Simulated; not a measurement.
# Hf: one candidate structure, part 3 of 3

Where does Hf go from the start given, O type (P6_3/mmc, No. 194)?

DFT PBE, scalar-relativistic, plane waves, PAW.

## 4. Full relaxation

File input.yaml:

```yaml
crystal:
  lattice:
    - [3.1706247145, 0.0, 0.0]
    - [-1.5853123572, 2.7458415486, 0.0]
    - [0.0, 0.0, 10.711023042]
  atoms:
    - { symbol: Hf, position: [0.3333333333, 0.6666666667, 0.1121678934] }
    - { symbol: Hf, position: [0.6666666667, 0.3333333333, 0.6121678934] }
    - { symbol: Hf, position: [0.3333333333, 0.6666666667, 0.3878321066] }
    - { symbol: Hf, position: [0.6666666667, 0.3333333333, 0.8878321066] }
basis:
  ecutwfc: 420
kpoints:
  mp_grid: { grid: [18, 18, 6] }
hamiltonian:
  xc: pbe
scf:
  occupations: { method: gaussian, width: 0.1 }
output:
  forces: true
  stress: true
  eigenvalues: true
relax:
  adjacent_minimum: "off"
  f_tol: 0.01
  max_steps: 80
  cell: { stress_tol: 0.05 }
```

Output:

```text
Warning: RAYON_NUM_THREADS=1 ignored (pool sized by the plan → 1); use --threads N
Engine: dft, x86_64-unknown-linux-gnu
Pseudopotentials: kind: paw
Pseudopotential: Hf, paw, valence charge 26, recommended cutoff 420 eV (normal), Hf.paw
Functional definition: PBE
  parameter kappa = 0.804
  parameter beta = 0.06672455060314922
  exchange = pbe_x(kappa = kappa, mu = beta*pi^2/3)
  correlation = pbe_c(beta = beta)
Crystal: 4 atoms, lattice volume = 93.251 Å³
Basis set: ecut = 420 eV, 1811 PW (Γ), exchange–correlation on 48×48×144 points (8 copies of the dense FFT grid, shifted against one another)
Bands: 63, of which v1, the nominal top of the filled ones, is band 52 counted from 1 (51 counted from 0)
Symmetry: 24 space group operations
Space group: P63/mmc (ITA 194), of the structure as read, at distance tolerance 4.5e-5 Å
k-points: 148 of 1944
Non-local potential: Hf, projectors of the file, l = 0: 3, l = 1: 2, l = 2: 2, l = 3: 3
PAW form: soft (Blöchl's): semilocal exchange-correlation on the pseudo side does not see the compensation charge
PAW one-centre angular grid: Hf, 590 points (default); XC on 64 Gauss nodes
Initial density: superposition of atomic densities (neutral atoms: chi_scale 0, normalization atom), corrected by the library's trained network
Initial wavefunctions: pseudopotential atomic-orbital guess
Functional: x = pbe(κ = 0.804, μ = 0.2195149727645171), c = pbe(β = 0.06672455060314922)
SCF iter   1: F=—  HF=-62884.840838 eV  |F-HF|=—  |Δ(HF+E_count)|=         —  Δρ=5.33e-3  dr2=2.06e-2  ethr=1.77e-3  ⟨swp⟩=4.7  Hψ=27092  notcnv=0  defer=8
preconditioner: auto → Kerker (q_TF=auto, 2.778 Å⁻¹)  [metal: Δε(μ)=0.009 eV  Ē_g=17.234 eV  σ=0.100 eV  W_gap=0.05  n_scr=38 (ndim 8)  ℏωp=37.7 eV  f_vac=0.000  D(μ)=2.11/eV (n_scr^D=6)]
SCF iter   2: F=—  HF=-62884.839059 eV  |F-HF|=—  |Δ(HF+E_count)|=   1.78e-3  Δρ=3.24e-3  dr2=8.11e-3  ethr=1.98e-5  ⟨swp⟩=2.0  Hψ=11699  notcnv=0  defer=8
SCF iter   3: F=—  HF=-62884.838027 eV  |F-HF|=—  |Δ(HF+E_count)|=   1.03e-3  Δρ=4.97e-4  dr2=2.73e-4  ethr=7.80e-6  ⟨swp⟩=2.0  Hψ=14676  notcnv=0  defer=8
SCF iter   4: F=—  HF=-62884.838029 eV  |F-HF|=—  |Δ(HF+E_count)|=   2.11e-6  Δρ=1.83e-4  dr2=2.67e-5  ethr=2.63e-7  ⟨swp⟩=2.0  Hψ=16551  notcnv=0  defer=8
SCF iter   5: F=—  HF=-62884.838024 eV  |F-HF|=—  |Δ(HF+E_count)|=   5.01e-6  Δρ=7.20e-5  dr2=7.87e-6  ethr=2.57e-8  ⟨swp⟩=2.2  Hψ=17023  notcnv=0  defer=8
SCF iter   6: F=—  HF=-62884.838021 eV  |F-HF|=—  |Δ(HF+E_count)|=   3.58e-6  Δρ=3.32e-5  dr2=2.18e-6  ethr=7.56e-9  ⟨swp⟩=2.0  Hψ=14293  notcnv=0  defer=8
SCF iter   7: F=—  HF=-62884.838020 eV  |F-HF|=—  |Δ(HF+E_count)|=   4.38e-7  Δρ=1.25e-5  dr2=3.24e-7  ethr=2.09e-9  ⟨swp⟩=2.0  Hψ=14273  notcnv=0  defer=8
SCF iter   8: F=-62884.838020 eV  HF=-62884.838020 eV  |F-HF|=1.30e-8  |Δ(HF+E_count)|=   5.70e-8  Δρ=3.11e-6  dr2=1.43e-8  ethr=9.62e-11  ⟨swp⟩=9.8  Hψ=41679  notcnv=0
SCF 1 converged in 8 iterations: F = -62884.838020 eV  dr2 = 1.43e-8
relax step   1: F+E_penalty+E_count = -62884.83802029 eV  Δ(F+E_penalty+E_count) = +0.000e0 eV  max|allowed force component| = 1.695e-1 eV/Å  Δτ_max = 0.0000 Å  P = -0.184 GPa  Ω = 93.251 Å³  (8 SCF iters, dr2 threshold 1.00e-7 eV, accepted)
Crystal: 4 atoms, lattice volume = 93.332 Å³
Basis set: ecut = 420 eV, 1835 PW (Γ), exchange–correlation on 48×48×144 points (8 copies of the dense FFT grid, shifted against one another)
Initial density: handed on by an earlier stage of this run
Initial wavefunctions: those handed on with the density
iter 1 solved again at ethr=2.95e-5 eV; its pass at ethr=3.10e-3 eV (dr2=3.07e-2 eV) is discarded
SCF iter   1: F=—  HF=-62884.830383 eV  |F-HF|=—  |Δ(HF+E_count)|=         —  Δρ=2.99e-3  dr2=3.05e-2  ethr=2.95e-5  ⟨swp⟩=1.5  Hψ=32741  notcnv=0
preconditioner: auto → Kerker (q_TF=auto, 2.778 Å⁻¹)  [metal: Δε(μ)=0.017 eV  Ē_g=17.260 eV  σ=0.100 eV  W_gap=0.10  n_scr=38 (ndim 8)  ℏωp=37.7 eV  f_vac=0.000  D(μ)=2.33/eV (n_scr^D=6)]
SCF iter   2: F=—  HF=-62884.826966 eV  |F-HF|=—  |Δ(HF+E_count)|=   3.42e-3  Δρ=1.99e-3  dr2=1.59e-2  ethr=2.93e-5  ⟨swp⟩=1.0  Hψ=9324  notcnv=0
SCF iter   3: F=—  HF=-62884.823301 eV  |F-HF|=—  |Δ(HF+E_count)|=   3.67e-3  Δρ=3.56e-4  dr2=3.21e-4  ethr=1.53e-5  ⟨swp⟩=2.0  Hψ=10496  notcnv=0
SCF iter   4: F=—  HF=-62884.823278 eV  |F-HF|=—  |Δ(HF+E_count)|=   2.22e-5  Δρ=2.60e-4  dr2=5.72e-5  ethr=3.09e-7  ⟨swp⟩=2.0  Hψ=16831  notcnv=0
SCF iter   5: F=—  HF=-62884.823222 eV  |F-HF|=—  |Δ(HF+E_count)|=   5.64e-5  Δρ=8.68e-5  dr2=9.92e-6  ethr=5.50e-8  ⟨swp⟩=2.0  Hψ=16822  notcnv=0
SCF iter   6: F=—  HF=-62884.823219 eV  |F-HF|=—  |Δ(HF+E_count)|=   2.76e-6  Δρ=3.39e-5  dr2=1.18e-6  ethr=9.54e-9  ⟨swp⟩=3.0  Hψ=17127  notcnv=0
SCF iter   7: F=-62884.823219 eV  HF=-62884.823219 eV  |F-HF|=2.71e-8  |Δ(HF+E_count)|=   1.07e-7  Δρ=6.19e-6  dr2=3.62e-8  ethr=3.85e-10  ⟨swp⟩=6.9  Hψ=42758  notcnv=0
SCF 2 converged in 7 iterations: F = -62884.823219 eV  dr2 = 3.62e-8
relax step   2: F+E_penalty+E_count = -62884.82321903 eV  Δ(F+E_penalty+E_count) = +1.480e-2 eV  max|allowed force component| = 4.373e-1 eV/Å  Δτ_max = 0.0282 Å  P = +0.809 GPa  Ω = 93.332 Å³  energy of the carried Pulay correction = -2.018e-5 eV  (7 SCF iters, dr2 threshold 4.00e-7 eV, rejected (line search))
Crystal: 4 atoms, lattice volume = 93.357 Å³
iter 1 solved again at ethr=1.58e-5 eV; its pass at ethr=3.10e-3 eV (dr2=1.65e-2 eV) is discarded
SCF iter   1: F=—  HF=-62884.844603 eV  |F-HF|=—  |Δ(HF+E_count)|=         —  Δρ=2.16e-3  dr2=1.62e-2  ethr=1.58e-5  ⟨swp⟩=1.4  Hψ=32373  notcnv=0
preconditioner: auto → Kerker (q_TF=auto, 2.778 Å⁻¹)  [metal: Δε(μ)=0.011 eV  Ē_g=17.245 eV  σ=0.100 eV  W_gap=0.06  n_scr=38 (ndim 8)  ℏωp=37.7 eV  f_vac=0.000  D(μ)=2.11/eV (n_scr^D=6)]
SCF iter   2: F=—  HF=-62884.842805 eV  |F-HF|=—  |Δ(HF+E_count)|=   1.80e-3  Δρ=1.43e-3  dr2=8.34e-3  ethr=1.55e-5  ⟨swp⟩=1.0  Hψ=9324  notcnv=0
SCF iter   3: F=—  HF=-62884.840979 eV  |F-HF|=—  |Δ(HF+E_count)|=   1.83e-3  Δρ=3.02e-4  dr2=2.33e-4  ethr=8.02e-6  ⟨swp⟩=2.0  Hψ=10493  notcnv=0
SCF iter   4: F=—  HF=-62884.840863 eV  |F-HF|=—  |Δ(HF+E_count)|=   1.16e-4  Δρ=2.48e-4  dr2=5.71e-5  ethr=2.24e-7  ⟨swp⟩=2.0  Hψ=15517  notcnv=0
SCF iter   5: F=—  HF=-62884.840866 eV  |F-HF|=—  |Δ(HF+E_count)|=   2.92e-6  Δρ=7.56e-5  dr2=6.62e-6  ethr=5.49e-8  ⟨swp⟩=2.9  Hψ=16660  notcnv=0
SCF iter   6: F=—  HF=-62884.840865 eV  |F-HF|=—  |Δ(HF+E_count)|=   6.40e-7  Δρ=2.17e-5  dr2=4.26e-7  ethr=6.36e-9  ⟨swp⟩=2.0  Hψ=14631  notcnv=0
SCF iter   7: F=—  HF=-62884.840865 eV  |F-HF|=—  |Δ(HF+E_count)|=   2.73e-8  Δρ=5.73e-6  dr2=2.60e-8  ethr=4.10e-10  ⟨swp⟩=2.0  Hψ=17013  notcnv=0
SCF iter   8: F=—  HF=-62884.840865 eV  |F-HF|=—  |Δ(HF+E_count)|=   1.22e-8  Δρ=1.05e-6  dr2=8.52e-10  ethr=2.50e-11  ⟨swp⟩=2.0  Hψ=16738  notcnv=0
SCF iter   9: F=—  HF=-62884.840865 eV  |F-HF|=—  |Δ(HF+E_count)|=  7.57e-10  Δρ=3.24e-7  dr2=4.23e-11  ethr=1.00e-12  ⟨swp⟩=2.0  Hψ=17028  notcnv=0
SCF iter  10: F=-62884.840865 eV  HF=-62884.840865 eV  |F-HF|=2.91e-11  |Δ(HF+E_count)|=  1.02e-10  Δρ=9.91e-8  dr2=6.67e-12  ethr=1.00e-12  ⟨swp⟩=5.9  Hψ=41827  notcnv=0
SCF 3 converged in 10 iterations: F = -62884.840865 eV  dr2 = 6.67e-12
relax step   3: F+E_penalty+E_count = -62884.84086545 eV  Δ(F+E_penalty+E_count) = -2.845e-3 eV  max|allowed force component| = 3.805e-3 eV/Å  Δτ_max = 0.0081 Å  P = -0.016 GPa  Ω = 93.357 Å³  energy of the carried Pulay correction = -2.651e-5 eV  (10 SCF iters, accepted)
Crystal: 4 atoms, lattice volume = 93.350 Å³
iter 1 solved again at ethr=1.84e-9 eV; its pass at ethr=3.10e-3 eV (dr2=1.92e-6 eV) is discarded
SCF iter   1: F=—  HF=-62884.840855 eV  |F-HF|=—  |Δ(HF+E_count)|=         —  Δρ=2.77e-5  dr2=2.05e-6  ethr=1.84e-9  ⟨swp⟩=2.0  Hψ=38362  notcnv=0
preconditioner: auto → Kerker (q_TF=auto, 2.778 Å⁻¹)  [metal: Δε(μ)=0.004 eV  Ē_g=17.252 eV  σ=0.100 eV  W_gap=0.02  n_scr=38 (ndim 8)  ℏωp=37.7 eV  f_vac=0.000  D(μ)=2.14/eV (n_scr^D=6)]
SCF iter   2: F=—  HF=-62884.840872 eV  |F-HF|=—  |Δ(HF+E_count)|=   1.67e-5  Δρ=1.85e-5  dr2=1.05e-6  ethr=1.84e-9  ⟨swp⟩=1.0  Hψ=9324  notcnv=0
SCF iter   3: F=—  HF=-62884.840872 eV  |F-HF|=—  |Δ(HF+E_count)|=   2.61e-7  Δρ=3.37e-6  dr2=1.34e-8  ethr=1.01e-9  ⟨swp⟩=2.0  Hψ=10502  notcnv=0
SCF iter   4: F=-62884.840872 eV  HF=-62884.840872 eV  |F-HF|=5.94e-9  |Δ(HF+E_count)|=  2.69e-10  Δρ=1.39e-6  dr2=1.98e-9  ethr=7.07e-12  ⟨swp⟩=5.5  Hψ=39711  notcnv=0
SCF 4 converged in 4 iterations: F = -62884.840872 eV  dr2 = 1.98e-9
relax step   4: F+E_penalty+E_count = -62884.84087160 eV  Δ(F+E_penalty+E_count) = -6.152e-6 eV  max|allowed force component| = 1.591e-4 eV/Å  Δτ_max = 0.0002 Å  P = -0.002 GPa  Ω = 93.350 Å³  energy of the carried Pulay correction = -2.481e-5 eV  (4 SCF iters, dr2 threshold 7.35e-9 eV, accepted)
Initial wavefunctions: pseudopotential atomic-orbital guess (no wavefunctions were taken with the density)
iter 1 solved again at ethr=7.06e-9 eV; its pass at ethr=3.10e-3 eV (dr2=7.34e-6 eV) is discarded
SCF iter   1: F=—  HF=-62884.840885 eV  |F-HF|=—  |Δ(HF+E_count)|=         —  Δρ=2.51e-6  dr2=2.41e-9  ethr=7.06e-9  ⟨swp⟩=4.1  Hψ=60447  notcnv=0
SCF iter   2: F=—  HF=-62884.840902 eV  |F-HF|=—  |Δ(HF+E_count)|=   1.70e-5  Δρ=1.42e-6  dr2=1.70e-9  ethr=2.32e-12  ⟨swp⟩=4.1  Hψ=25657  notcnv=0
SCF iter   3: F=—  HF=-62884.840902 eV  |F-HF|=—  |Δ(HF+E_count)|=  2.76e-10  Δρ=8.96e-7  dr2=8.39e-10  ethr=1.63e-12  ⟨swp⟩=2.0  Hψ=14770  notcnv=0
SCF iter   4: F=—  HF=-62884.840902 eV  |F-HF|=—  |Δ(HF+E_count)|=  7.28e-11  Δρ=2.10e-7  dr2=5.81e-11  ethr=1.00e-12  ⟨swp⟩=2.0  Hψ=10503  notcnv=0
SCF iter   5: F=-62884.840902 eV  HF=-62884.840902 eV  |F-HF|=1.46e-11  |Δ(HF+E_count)|=    0.00e0  Δρ=7.28e-8  dr2=8.96e-12  ethr=1.00e-12  ⟨swp⟩=6.2  Hψ=38633  notcnv=0
SCF 5 converged in 5 iterations: F = -62884.840902 eV  dr2 = 8.96e-12
relax step   5: F+E_penalty+E_count = -62884.84090190 eV  Δ(F+E_penalty+E_count) = -3.030e-5 eV  max|allowed force component| = 1.724e-4 eV/Å  Δτ_max = 0.0000 Å  P = -0.002 GPa  Ω = 93.350 Å³  stress off target by 8.78e-3 GPa  SCF on the basis re-selected at this cell (its energy is not comparable with the rows above)  (5 SCF iters)
basis re-selected at this cell: Δ(F+E_penalty+E_count) = -3.030e-5 eV, ΔP = +0.000 GPa vs the last step (what re-selecting the basis moved, of the pressure what is left beyond the Pulay correction that the steps carried, after the strain that the cell walked since its last selection, with what the two solves' SCF thresholds leave and, on support functions, any second-order correction that the steps lacked; it is no measure of the basis error at this ecutwfc). This SCF's stress stands 8.78e-3 GPa from its target on what of the cell is left free (relax.cell.stress_tol is 5.00e-2 GPa) and its largest allowed force component is 1.72e-4 eV/Å (relax.f_tol is 1.00e-2 eV/Å): within both
SCF converged after 5 iterations
Free energy (F): -62884.840902 eV
Harris-Foulkes:  -62884.840902 eV  (|F-HF|=1.46e-11)
Internal energy: -62884.830213 eV  (E = F + TS)
E sigma→0 (E₀):  -62884.835557 eV
Entropy (-TS):   -0.010689 eV (-2.672 meV/atom)
Fermi energy:    18.861544 eV
--- Per-component energies (eV) ---
  E_band       = 34.987318
  E_kinetic    = 1696.196521
  E_local      = -21264.271997  (includes V_loc(G=0)·N_el)
  E_nonlocal   = -4977.259400
  E_hartree    = 9978.914580
  E_xc         = -1200.127176
  E_vxc        = -1064.296106  (∫ρ·V_xc dr)
  E_paw        = -27711.538461  (= ΣΔE_a)
  E_vpaw       = 5686.789076  (= ΣTr[D̂ρ^β])
  E_aug_tail   = -0.000005  (compensation charges beyond the density's cutoff)
  E_ewald      = -19406.744274
  E_smearing   = -0.010689  (= −TS)
  E_closure    = 0.000000  (closes the sum)
  Σ components = -62884.840902   (vs F -62884.840902, Δ=0.00e0)
--- Forces (eV/Å), atoms counted from 1 ---
  atom   1  Hf     0.00000000     0.00000000     0.00017238
  atom   2  Hf    -0.00000000    -0.00000000     0.00017238
  atom   3  Hf     0.00000000     0.00000000    -0.00017238
  atom   4  Hf    -0.00000000    -0.00000000    -0.00017238
  max |Σ_I F_I| component: 5.32e-17 eV/Å
--- Stress (GPa, compression-positive) ---
        0.001656      -0.000000       0.000000
       -0.000000       0.001656       0.000000
        0.000000       0.000000      -0.008777
  P = ⅓ Tr σ = -0.0018 GPa (-0.018 kbar)
--- Band table (eV; the first three rows and the last of 148) ---
  k-point 0: bands = ["-43.0915", "-43.0676", "-43.0326", "-43.0084", "-12.3088", "-11.9308", "-11.7330", "-11.4624", "-11.4624", "-11.4277", "-11.4277", "-11.3614", "-11.3614", "-11.3259", "-11.3259", "-11.3226", "6.9291", "6.9571", "6.9628", "6.9637", "6.9637", "6.9711", "6.9711", "6.9786", "6.9798", "6.9798", "6.9825", "6.9825", "6.9921", "6.9923", "6.9969", "7.0058", "7.0058", "7.0140", "7.0140", "7.0141", "7.0208", "7.0208", "7.0353", "7.0353", "7.0708", "7.0711", "7.0740", "7.0743", "11.7944", "13.2261", "13.8163", "15.3769", "17.3959", "18.4892", "19.6840", "19.9189", "19.9189", "20.1374", "20.1374", "20.2722", "20.2722", "20.6062", "20.6062", "20.7211", "22.0708", "22.0708", "23.2448"]
  k-point 1: bands = ["-43.0903", "-43.0701", "-43.0301", "-43.0096", "-12.2937", "-11.9900", "-11.6716", "-11.4607", "-11.4607", "-11.4311", "-11.4311", "-11.3579", "-11.3579", "-11.3399", "-11.3277", "-11.3277", "6.9302", "6.9518", "6.9645", "6.9645", "6.9672", "6.9715", "6.9715", "6.9782", "6.9785", "6.9785", "6.9815", "6.9815", "6.9925", "6.9930", "6.9974", "7.0069", "7.0069", "7.0129", "7.0145", "7.0145", "7.0214", "7.0214", "7.0344", "7.0344", "7.0709", "7.0711", "7.0740", "7.0743", "11.8492", "12.9802", "14.0695", "15.3104", "17.4593", "18.4071", "19.7491", "19.9353", "19.9353", "20.1417", "20.1417", "20.2668", "20.2668", "20.5736", "20.5736", "20.6479", "22.1206", "22.1206", "22.9599"]
  k-point 2: bands = ["-43.0870", "-43.0758", "-43.0244", "-43.0130", "-12.2494", "-12.0885", "-11.5672", "-11.4557", "-11.4557", "-11.4390", "-11.4390", "-11.3901", "-11.3498", "-11.3498", "-11.3329", "-11.3329", "6.9332", "6.9445", "6.9667", "6.9667", "6.9718", "6.9722", "6.9722", "6.9759", "6.9759", "6.9769", "6.9791", "6.9791", "6.9931", "6.9940", "6.9999", "7.0093", "7.0093", "7.0095", "7.0141", "7.0141", "7.0240", "7.0240", "7.0318", "7.0318", "7.0709", "7.0711", "7.0741", "7.0742", "12.0103", "12.6041", "14.4657", "15.1208", "17.6398", "18.1876", "19.9320", "19.9817", "19.9817", "20.1149", "20.1149", "20.2978", "20.2978", "20.4511", "20.4895", "20.4895", "22.2575", "22.2575", "22.6921"]
  k-point 147: bands = ["-43.0175", "-43.0175", "-42.9941", "-42.9941", "-12.0483", "-12.0483", "-11.9286", "-11.9286", "-11.9191", "-11.9191", "-11.7017", "-11.7017", "-11.6533", "-11.6533", "-11.4468", "-11.4468", "6.9576", "6.9576", "6.9636", "6.9636", "6.9690", "6.9690", "6.9864", "6.9864", "6.9890", "6.9890", "6.9918", "6.9918", "6.9980", "6.9980", "7.0033", "7.0033", "7.0067", "7.0067", "7.0134", "7.0134", "7.0195", "7.0195", "7.0199", "7.0199", "7.0520", "7.0520", "7.0523", "7.0523", "17.0616", "17.0616", "17.1078", "17.1078", "17.8688", "17.8688", "17.8703", "17.8703", "17.9567", "17.9567", "20.5205", "20.5205", "20.5961", "20.5961", "21.7093", "21.7093", "22.8698", "22.8698", "24.6613"]
--- Relaxed structure (4 steps of the walk, 3 accepted, 1 SCFs on fresh bases) ---
  F+E_penalty+E_count = -62884.84090190 eV   max|allowed force component| = 1.724e-4 eV/Å   (the final SCF, on the basis selected at the relaxed cell)
  cell:  # Å, volume = 93.3502 Å³
    - [3.173466449525453, -2.8893337323089852e-11, -1.436361076037008e-33]
    - [-1.5867332247377042, 2.7483025633610962, 2.0398510426530438e-33]
    - [-4.852323427501028e-33, 5.155593641719842e-33, 10.703281907540584]
  atoms:
    - { symbol: Hf, position: [0.33333333333333326, 0.6666666666666665, 0.11139404489138165] }
    - { symbol: Hf, position: [0.6666666666666665, 0.33333333333333326, 0.6113940448913816] }
    - { symbol: Hf, position: [0.33333333333333326, 0.6666666666666665, 0.38860595510861834] }
    - { symbol: Hf, position: [0.6666666666666665, 0.33333333333333326, 0.8886059551086182] }
```

It took 2.3 min on 1 thread of an x86-64 CPU, shared host; peak memory 0.93 GiB.

The steps of the relaxation:

```csv
step,energy from step 1 (eV/cell),largest force component (eV/Å),pressure (GPa),volume (Å³)
1,0.0000,0.1695,-0.18,93.25
2,0.0148,0.4373,0.81,93.33
3,-0.0028,0.0038,-0.02,93.36
4,-0.0029,0.0002,0.00,93.35
5,-0.0029,0.0002,0.00,93.35
```

Step 1 is the start. Step 5 repeats the geometry before it on a plane-wave basis chosen anew for that cell, so its energy need not be comparable with the rows above. The walk judges its steps with a correction for the finite basis (Pulay term) that this column leaves out, so accepted steps can climb here and lower ones be refused.

|  | before | after | change |
| --- | --- | --- | --- |
| a (Å) | 3.171 | 3.173 | +0.1 % |
| b (Å) | 3.171 | 3.173 | +0.1 % |
| c (Å) | 10.711 | 10.703 | -0.1 % |
| volume (Å³/atom) | 23.31 | 23.34 | +0.1 % |
| shortest distance (Å) | 2.953 | 2.967 | +0.5 % |
| space group (0.01 Å) | P6_3/mmc | P6_3/mmc | same |

The run keeps the 24 symmetry operations of the start, so it could not have lowered the symmetry.

## 5. Results

The summary covers parts 1 to 3. Changes of volume or cell count from the first structure of part 1.

```
       quantity                                                                        value
           cell  a = 3.173 Å, b = 3.173 Å, c = 10.703 Å, α = 90.00°, β = 90.00°, γ = 120.00°
    space group                                                           P6_3/mmc (No. 194)
         volume                                                                23.34 Å³/atom
gap on the mesh                                                                 none (metal)
```

In words: The space group stayed P6_3/mmc, and from the first guess the volume went from 24.79 to 23.34 Å³/atom. The runs treat Hf without spin-orbit coupling. Where forces pass 15 eV/Å atoms stand far too close, the PAW spheres overlap strongly and those numbers are rough.
